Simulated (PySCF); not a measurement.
# C₃H₁₂AlN: runs on many settings

Which settings matter for C₃H₁₂AlN (`C[N+](C)(C)[AlH3-]`), and how do bad ones show?

Programs: PySCF 2.14.0, with density-fitted response routines of our own. Each step states its level of theory. These are calculated values for one molecule, in the gas phase or a continuum, unless marked as measured. Atoms count from 0, in the outputs and in this text.

**1. Starting geometry**

17 atoms, charge 0, multiplicity 1; geometry from: GFN2-xTB.

Bonds of the start (Å): C0–N1 1.45, N1–C2 1.45, N1–C3 1.45, N1–Al4 2.05, C0–H5 1.09, C0–H6 1.09, C0–H7 1.09, C2–H8 1.09, C2–H9 1.10, C2–H10 1.09, C3–H11 1.09, C3–H12 1.09, C3–H13 1.09, Al4–H14 1.57, Al4–H15 1.57, Al4–H16 1.57.

**2. J couplings: HCTH407/aug-cc-pVDZ in chloroform**

What the job is given:

```
{"job": {"kind": "j", "xc": "HCTH407", "basis": "aug-cc-pVDZ", "solvent": "chloroform", "grid": 1}, "charge": 0, "multiplicity": 1}
C     -0.503277    -0.823511     1.154382
N     -0.135839    -0.057176    -0.023743
C     -0.077344    -0.913546    -1.195684
C     -1.066712     1.037770    -0.234885
Al     1.726036     0.735994     0.286915
H     -1.494418    -1.277797     1.053406
H     -0.491976    -0.164097     2.021896
H      0.240259    -1.604168     1.313112
H      0.247885    -0.320572    -2.050216
H     -1.047720    -1.370629    -1.415901
H      0.662222    -1.695300    -1.024555
H     -2.086823     0.679122    -0.406717
H     -1.052561     1.687036     0.640086
H     -0.736980     1.620753    -1.094431
H      1.401362     1.595596     1.564410
H      2.520147    -0.607695     0.486520
H      1.888741     1.490251    -1.084504
```

Level: HCTH407/aug-cc-pVDZ indirect spin-spin coupling, non-relativistic, IEF-PCM chloroform.

Launch:

```bash
$ OMP_NUM_THREADS=1 python probes_run.py task.json out
```

This one command runs all jobs of the session in turn.

What it wrote:

```text
final grid: 56680 points
cycle   1  E = -418.7201622695  dE =  5.902e-02  |g| = 3.889e-01  |ddm| = 1.345e+01
cycle   2  E = -418.7051988029  dE =  1.496e-02  |g| = 4.681e-01  |ddm| = 3.143e+00
cycle   3  E = -418.7676389033  dE = -6.244e-02  |g| = 7.585e-02  |ddm| = 1.146e+00
cycle   4  E = -418.7690763282  dE = -1.437e-03  |g| = 3.453e-02  |ddm| = 2.822e-01
cycle   5  E = -418.7693169909  dE = -2.407e-04  |g| = 5.518e-03  |ddm| = 8.531e-02
cycle   6  E = -418.7693239246  dE = -6.934e-06  |g| = 1.479e-03  |ddm| = 5.088e-02
cycle   7  E = -418.7693245906  dE = -6.660e-07  |g| = 8.246e-05  |ddm| = 2.510e-02
cycle   8  E = -418.7693245927  dE = -2.131e-09  |g| = 1.272e-05  |ddm| = 1.340e-03
cycle   9  E = -418.7693245928  dE = -5.286e-11  |g| = 2.996e-06  |ddm| = 1.176e-04
converged SCF energy = -418.7693245928

Indirect spin-spin couplings (Hz)
  i      j    bonds     total        FC       PSO       DSO        SD
  0 C    1 N    1    -13.138   -12.573     0.061    -0.114    -0.512
  0 C    2 C    2     -3.025    -2.822    -0.200    -0.003         -
  0 C    3 C    2     -3.020    -2.817    -0.200    -0.003         -
  0 C    4 Al   2      1.791     1.763     0.028     0.000         -
  0 C    5 H    1    140.818   139.622     0.361     0.835         -
  0 C    6 H    1    141.275   140.072     0.360     0.844         -
  0 C    7 H    1    141.276   140.073     0.359     0.843         -
  0 C    8 H    3      6.824     7.005     0.356    -0.538         -
  0 C    9 H    3      1.518     1.526    -0.004    -0.003         -
  0 C   10 H    3      0.889     0.875    -0.032     0.046         -
  0 C   11 H    3      1.529     1.536    -0.004    -0.003         -
  0 C   12 H    3      0.892     0.878    -0.032     0.046         -
  0 C   13 H    3      6.833     7.014     0.356    -0.538         -
  0 C   14 H    3      0.992     0.958    -0.043     0.077         -
  0 C   15 H    3      1.007     0.973    -0.044     0.079         -
  0 C   16 H    3      1.724     1.947     0.136    -0.359         -
  1 N    2 C    1    -13.134   -12.569     0.061    -0.114    -0.512
  1 N    3 C    1    -13.137   -12.573     0.061    -0.114    -0.512
  1 N    4 Al   1    -12.631   -12.610     0.496    -0.060    -0.457
  1 N    5 H    2      1.896     2.003    -0.131     0.026    -0.002
  1 N    6 H    2      0.248     0.383    -0.127    -0.013     0.005
  1 N    7 H    2      0.245     0.381    -0.127    -0.013     0.005
  1 N    8 H    2      0.244     0.380    -0.127    -0.013     0.005
  1 N    9 H    2      1.898     2.005    -0.131     0.026    -0.002
  1 N   10 H    2      0.247     0.382    -0.127    -0.013     0.005
  1 N   11 H    2      1.889     1.997    -0.131     0.026    -0.002
  1 N   12 H    2      0.230     0.365    -0.127    -0.013     0.005
  1 N   13 H    2      0.243     0.379    -0.127    -0.013     0.005
  1 N   14 H    2     -0.048    -0.040     0.058    -0.053    -0.012
  1 N   15 H    2     -0.067    -0.059     0.058    -0.053    -0.012
  1 N   16 H    2     -0.039    -0.031     0.058    -0.053    -0.012
  2 C    3 C    2     -3.030    -2.827    -0.200    -0.003         -
  2 C    4 Al   2      1.750     1.725     0.026     0.000         -
  2 C    5 H    3      1.530     1.536    -0.004    -0.003         -
  2 C    6 H    3      6.822     7.003     0.356    -0.538         -
  2 C    7 H    3      0.883     0.870    -0.031     0.045         -
  2 C    8 H    1    141.376   140.174     0.359     0.843         -
  2 C    9 H    1    140.826   139.630     0.361     0.835         -
  2 C   10 H    1    141.256   140.054     0.359     0.843         -
  2 C   11 H    3      1.530     1.537    -0.004    -0.003         -
  2 C   12 H    3      6.829     7.010     0.356    -0.538         -
  2 C   13 H    3      0.894     0.880    -0.032     0.045         -
  2 C   14 H    3      1.703     1.925     0.136    -0.359         -
  2 C   15 H    3      0.966     0.932    -0.043     0.077         -
  2 C   16 H    3      0.990     0.956    -0.043     0.078         -
  3 C    4 Al   2      1.751     1.724     0.027     0.000         -
  3 C    5 H    3      1.517     1.524    -0.004    -0.003         -
  3 C    6 H    3      0.894     0.880    -0.032     0.046         -
  3 C    7 H    3      6.829     7.011     0.356    -0.538         -
  3 C    8 H    3      0.895     0.882    -0.032     0.045         -
  3 C    9 H    3      1.528     1.535    -0.005    -0.002         -
  3 C   10 H    3      6.828     7.010     0.356    -0.538         -
  3 C   11 H    1    140.766   139.568     0.362     0.836         -
  3 C   12 H    1    141.354   140.152     0.359     0.843         -
  3 C   13 H    1    141.347   140.143     0.360     0.843         -
  3 C   14 H    3      0.998     0.963    -0.044     0.078         -
  3 C   15 H    3      1.718     1.941     0.136    -0.359         -
  3 C   16 H    3      0.984     0.950    -0.043     0.077         -
  4 Al   5 H    3      5.312     5.416     0.307    -0.411         -
  4 Al   6 H    3      0.511     0.527    -0.078     0.063         -
  4 Al   7 H    3      0.512     0.528    -0.078     0.063         -
  4 Al   8 H    3      0.512     0.528    -0.077     0.062         -
  4 Al   9 H    3      5.319     5.423     0.307    -0.411         -
  4 Al  10 H    3      0.503     0.519    -0.078     0.062         -
  4 Al  11 H    3      5.312     5.416     0.307    -0.411         -
  4 Al  12 H    3      0.503     0.518    -0.078     0.062         -
  4 Al  13 H    3      0.516     0.532    -0.078     0.062         -
  4 Al  14 H    1    206.654   207.657    -1.293     0.290         -
  4 Al  15 H    1    206.773   207.776    -1.293     0.290         -
  4 Al  16 H    1    206.434   207.437    -1.293     0.290         -
  5 H    6 H    2    -12.834   -12.410     1.891    -2.314         -
  5 H    7 H    2    -12.855   -12.431     1.891    -2.315         -
  5 H    8 H    4     -0.840    -0.394     1.333    -1.779         -
  5 H    9 H    4      0.406    -0.006    -0.926     1.338         -
  5 H   11 H    4      0.419     0.009    -0.924     1.334         -
  5 H   13 H    4     -0.841    -0.394     1.333    -1.779         -
  5 H   14 H    4     -0.342    -0.058     0.834    -1.117         -
  5 H   15 H    4     -0.329    -0.047     0.834    -1.116         -
  5 H   16 H    4      1.482     2.052     0.898    -1.468         -
  6 H    7 H    2    -14.798   -14.466     1.816    -2.148         -
  6 H    8 H    4      1.840     2.392     1.535    -2.088         -
  6 H    9 H    4     -0.841    -0.394     1.332    -1.778         -
  6 H   10 H    4     -0.212     0.212     1.249    -1.673         -
  6 H   12 H    4      0.192    -0.403    -1.212     1.807         -
  6 H   13 H    4     -0.210     0.214     1.248    -1.672         -
  6 H   14 H    4      0.336    -0.386    -0.973     1.695         -
  6 H   15 H    4     -0.193    -0.086     0.138    -0.245         -
  6 H   16 H    4     -0.586     0.231     0.465    -1.281         -
  7 H    8 H    4     -0.214     0.209     1.247    -1.671         -
  7 H   10 H    4      0.180    -0.415    -1.212     1.807         -
  7 H   11 H    4     -0.840    -0.394     1.333    -1.780         -
  7 H   12 H    4     -0.208     0.216     1.248    -1.671         -
  7 H   13 H    4      1.852     2.405     1.535    -2.088         -
  7 H   14 H    4     -0.200    -0.089     0.140    -0.251         -
  7 H   15 H    4      0.355    -0.371    -0.976     1.702         -
  7 H   16 H    4     -0.581     0.235     0.463    -1.279         -
  8 H    9 H    2    -12.826   -12.401     1.891    -2.315         -
  8 H   10 H    2    -14.791   -14.457     1.818    -2.152         -
  8 H   12 H    4     -0.215     0.209     1.249    -1.673         -
  8 H   13 H    4      0.183    -0.411    -1.211     1.805         -
  8 H   14 H    4     -0.580     0.232     0.465    -1.278         -
  8 H   15 H    4     -0.195    -0.084     0.141    -0.253         -
  8 H   16 H    4      0.362    -0.359    -0.970     1.691         -
  9 H   10 H    2    -12.874   -12.450     1.890    -2.314         -
  9 H   11 H    4      0.410    -0.002    -0.928     1.341         -
  9 H   12 H    4     -0.835    -0.389     1.332    -1.778         -
  9 H   14 H    4      1.475     2.044     0.897    -1.466         -
  9 H   15 H    4     -0.342    -0.059     0.833    -1.116         -
  9 H   16 H    4     -0.337    -0.054     0.833    -1.116         -
 10 H   11 H    4     -0.833    -0.387     1.332    -1.779         -
 10 H   12 H    4      1.858     2.411     1.536    -2.089         -
 10 H   13 H    4     -0.212     0.212     1.249    -1.673         -
 10 H   14 H    4     -0.585     0.230     0.466    -1.281         -
 10 H   15 H    4      0.358    -0.361    -0.968     1.687         -
 10 H   16 H    4     -0.194    -0.086     0.139    -0.247         -
 11 H   12 H    2    -12.860   -12.437     1.890    -2.313         -
 11 H   13 H    2    -12.853   -12.430     1.890    -2.313         -
 11 H   14 H    4     -0.335    -0.052     0.833    -1.116         -
 11 H   15 H    4      1.480     2.049     0.898    -1.467         -
 11 H   16 H    4     -0.339    -0.055     0.834    -1.117         -
 12 H   13 H    2    -14.802   -14.468     1.818    -2.151         -
 12 H   14 H    4      0.355    -0.369    -0.974     1.698         -
 12 H   15 H    4     -0.582     0.232     0.464    -1.279         -
 12 H   16 H    4     -0.196    -0.085     0.140    -0.251         -
 13 H   14 H    4     -0.192    -0.085     0.139    -0.247         -
 13 H   15 H    4     -0.583     0.232     0.466    -1.281         -
 13 H   16 H    4      0.363    -0.357    -0.968     1.688         -
 14 H   15 H    2      2.046     3.640     0.099    -1.693         -
 14 H   16 H    2      2.073     3.664     0.099    -1.691         -
 15 H   16 H    2      2.063     3.657     0.099    -1.693         -
```

It took 26 s on 1 thread of Arm Neoverse V1, shared host; peak memory 0.81 GiB.

This basis has no tight s functions, so the Fermi-contact terms are rough.

Couplings of 1 Hz or more, nine at most for each number of bonds, with means over like pairs (isotopes 27Al, 13C, 1H, 15N):

```csv
pair,bonds,J (Hz),Fermi contact (Hz)
Al4–H14,1,206.6,207.6
C0–H5,1,141.1,139.9
C0–N1,1,-13.1,-12.6
N1–Al4,1,-12.6,-12.6
H5–H6,2,-13.5,-13.1
C0–C2,2,-3.0,-2.8
H14–H15,2,2.1,3.7
C0–Al4,2,1.8,1.7
C0–H8,3,3.1,3.1
Al4–H5,3,2.1,2.2
C0–H14,3,1.2,1.3
```

The spin-dipole term was solved for some atoms only; pairs without it lack that part.

The response was solved for the nuclei of C, H, N alone, so couplings that need other nuclei can be missing.

Quadrupole couplings from the field gradients of the same density:

| atom | isotope | eQq/h (MHz) | η |
| --- | --- | --- | --- |
| Al4 | 27Al | 21.2 | 0.00 |
| N1 | 14N | -3.515 | 0.00 |

**3. NMR shieldings: revPBE/aug-cc-pVDZ**

The job, as its differences from that of step 2:

```diff
@@ -1,2 +1,2 @@
-{"job": {"kind": "j", "xc": "HCTH407", "basis": "aug-cc-pVDZ", "solvent": "chloroform", "grid": 1}, "charge": 0, "multiplicity": 1}
+{"job": {"kind": "nmr", "xc": "revPBE", "basis": "aug-cc-pVDZ", "pop": false}, "charge": 0, "multiplicity": 1}
 C     -0.503277    -0.823511     1.154382
```

Method: GIAO revPBE/aug-cc-pVDZ NMR shielding, non-relativistic, gas phase.

What it wrote:

```text
coarse grid: 13384 points
cycle   1  E = -418.5335512216  dE =  9.617e-02  |g| = 4.025e-01  |ddm| = 1.349e+01
cycle   2  E = -418.5207251992  dE =  1.283e-02  |g| = 4.790e-01  |ddm| = 3.245e+00
cycle   3  E = -418.5843379414  dE = -6.361e-02  |g| = 7.485e-02  |ddm| = 1.198e+00
cycle   4  E = -418.5859042940  dE = -1.566e-03  |g| = 3.009e-02  |ddm| = 3.507e-01
cycle   5  E = -418.5860933688  dE = -1.891e-04  |g| = 7.333e-03  |ddm| = 6.611e-02
cycle   6  E = -418.5861040410  dE = -1.067e-05  |g| = 2.040e-03  |ddm| = 2.597e-02
cycle   7  E = -418.5861052411  dE = -1.200e-06  |g| = 1.873e-04  |ddm| = 1.590e-02
final grid: 120976 points
cycle   8  E = -418.6018474629  dE = -6.490e-05  |g| = 1.426e-02  |ddm| = 7.483e-01
cycle   9  E = -418.6017722625  dE =  7.520e-05  |g| = 2.186e-02  |ddm| = 9.524e-02
cycle  10  E = -418.6019002398  dE = -1.280e-04  |g| = 2.746e-03  |ddm| = 5.222e-02
cycle  11  E = -418.6019018661  dE = -1.626e-06  |g| = 4.100e-04  |ddm| = 5.445e-03
cycle  12  E = -418.6019019045  dE = -3.834e-08  |g| = 8.335e-05  |ddm| = 2.092e-03
cycle  13  E = -418.6019019064  dE = -1.942e-09  |g| = 2.810e-05  |ddm| = 5.359e-04
cycle  14  E = -418.6019019067  dE = -2.509e-10  |g| = 2.513e-06  |ddm| = 1.507e-04
converged SCF energy = -418.6019019067

GIAO shielding tensors (ppm)
atom      isotropic    diamagn.    paramagn.     s11        s22        s33       span
  0 C      147.693     179.446     -31.752    124.526    125.177    193.377     68.851
  1 N      228.432     248.781     -20.349    208.466    238.337    238.493     30.027
  2 C      147.687     179.481     -31.794    124.509    125.197    193.355     68.847
  3 C      147.710     179.394     -31.684    124.528    125.193    193.409     68.881
  4 Al     447.420     809.180    -361.760    425.183    425.222    491.854     66.671
  5 H       29.829      23.455       6.374     26.888     27.145     35.453      8.565
  6 H       28.800      25.363       3.437     24.956     27.118     34.327      9.372
  7 H       28.798      25.382       3.415     24.949     27.121     34.324      9.375
  8 H       28.802      25.366       3.436     24.957     27.115     34.335      9.379
  9 H       29.828      23.456       6.372     26.890     27.147     35.447      8.557
 10 H       28.808      25.366       3.443     24.964     27.115     34.345      9.381
 11 H       29.832      23.449       6.383     26.892     27.149     35.454      8.562
 12 H       28.804      25.390       3.415     24.955     27.121     34.337      9.382
 13 H       28.806      25.352       3.454     24.964     27.114     34.340      9.376
 14 H       27.536      28.193      -0.657     24.343     26.627     31.638      7.295
 15 H       27.536      28.186      -0.650     24.342     26.624     31.641      7.299
 16 H       27.536      28.175      -0.640     24.341     26.622     31.643      7.302
```

Run time: 44 s. Hardware: 1 thread of Arm Neoverse V1, shared host; peak memory 0.73 GiB.

Shifts follow as δ = σ(reference) − σ, with reference shieldings (ppm) from runs at the same level and on the same kind of geometry: 1H TMS 31.91, 13C TMS 193.7, 15N NH3 269.2. The references are single molecules in the gas phase, so shifts against H2O, NH3, PH3, H3PO4 or CFCl3 are not on the usual liquid scales and can be off by tens of ppm. Atoms listed in one row are averaged.

| atoms | environment | σ (ppm) | δ (ppm) |
| --- | --- | --- | --- |
| C0, C2, C3 | methyl carbon bonded to N | 147.7 | 46.0 |
| H14, H15, H16 | hydrogen on an aluminium bonded to N | 27.54 | 4.38 |
| H5, H6, H7, H8, H9 and 4 more | hydrogen on a methyl carbon bonded to N | 29.15 | 2.77 |
| N1 | donor nitrogen of a Lewis adduct | 228.4 | 40.8 |
| Al4 | aluminium bonded to N, 3 H | 447.4 | – |

**4. NMR shieldings: HCTH407/pcSseg-1**

The job, as its differences from that of step 3:

```diff
@@ -1,2 +1,2 @@
-{"job": {"kind": "nmr", "xc": "revPBE", "basis": "aug-cc-pVDZ", "pop": false}, "charge": 0, "multiplicity": 1}
+{"job": {"kind": "nmr", "xc": "HCTH407", "basis": "pcSseg-1", "pop": true, "grid": 1}, "charge": 0, "multiplicity": 1}
 C     -0.503277    -0.823511     1.154382
```

Level: GIAO HCTH407/pcSseg-1 NMR shielding, non-relativistic, gas phase.

What it wrote:

```text
final grid: 56680 points
cycle   1  E = -418.6602650616  dE =  4.944e-02  |g| = 3.986e-01  |ddm| = 3.355e+00
cycle   2  E = -418.6485747398  dE =  1.169e-02  |g| = 4.749e-01  |ddm| = 9.372e-01
cycle   3  E = -418.7113697500  dE = -6.280e-02  |g| = 7.426e-02  |ddm| = 4.976e-01
cycle   4  E = -418.7128410493  dE = -1.471e-03  |g| = 2.833e-02  |ddm| = 1.024e-01
cycle   5  E = -418.7129978101  dE = -1.568e-04  |g| = 6.102e-03  |ddm| = 2.095e-02
cycle   6  E = -418.7130051765  dE = -7.366e-06  |g| = 1.563e-03  |ddm| = 6.709e-03
cycle   7  E = -418.7130058484  dE = -6.719e-07  |g| = 1.753e-04  |ddm| = 2.137e-03
cycle   8  E = -418.7130058520  dE = -3.545e-09  |g| = 3.757e-05  |ddm| = 1.882e-04
cycle   9  E = -418.7130058521  dE = -1.634e-10  |g| = 5.170e-06  |ddm| = 4.347e-05
converged SCF energy = -418.7130058521

GIAO shielding tensors (ppm)
atom      isotropic    diamagn.    paramagn.     s11        s22        s33       span
  0 C      136.355     248.103    -111.748    112.483    113.886    182.695     70.212
  1 N      218.911     319.156    -100.245    195.438    230.554    230.742     35.303
  2 C      136.338     248.092    -111.754    112.445    113.912    182.657     70.212
  3 C      136.361     248.080    -111.719    112.501    113.863    182.719     70.218
  4 Al     411.677     797.756    -386.078    394.285    394.390    446.358     52.073
  5 H       29.741      30.745      -1.003     26.561     27.074     35.589      9.028
  6 H       28.723      31.014      -2.290     24.751     26.881     34.539      9.788
  7 H       28.721      31.016      -2.295     24.746     26.884     34.533      9.787
  8 H       28.724      31.003      -2.279     24.753     26.875     34.545      9.793
  9 H       29.741      30.742      -1.001     26.562     27.078     35.582      9.020
 10 H       28.731      31.010      -2.279     24.760     26.881     34.552      9.792
 11 H       29.743      30.744      -1.000     26.565     27.076     35.589      9.025
 12 H       28.727      31.011      -2.284     24.751     26.884     34.545      9.794
 13 H       28.728      31.009      -2.281     24.760     26.876     34.548      9.788
 14 H       27.820      31.560      -3.740     24.528     26.946     31.986      7.457
 15 H       27.823      31.561      -3.738     24.529     26.947     31.992      7.463
 16 H       27.823      31.561      -3.739     24.530     26.945     31.993      7.463
```

Wall time 18 s (1 thread of Arm Neoverse V1, shared host); peak memory 0.65 GiB.

In short: σ C0 136.4, N1 218.9, Al4 411.7, H14 27.82, H5 29.06 ppm (means over like atoms).

(Continued in part 2 of 2.)
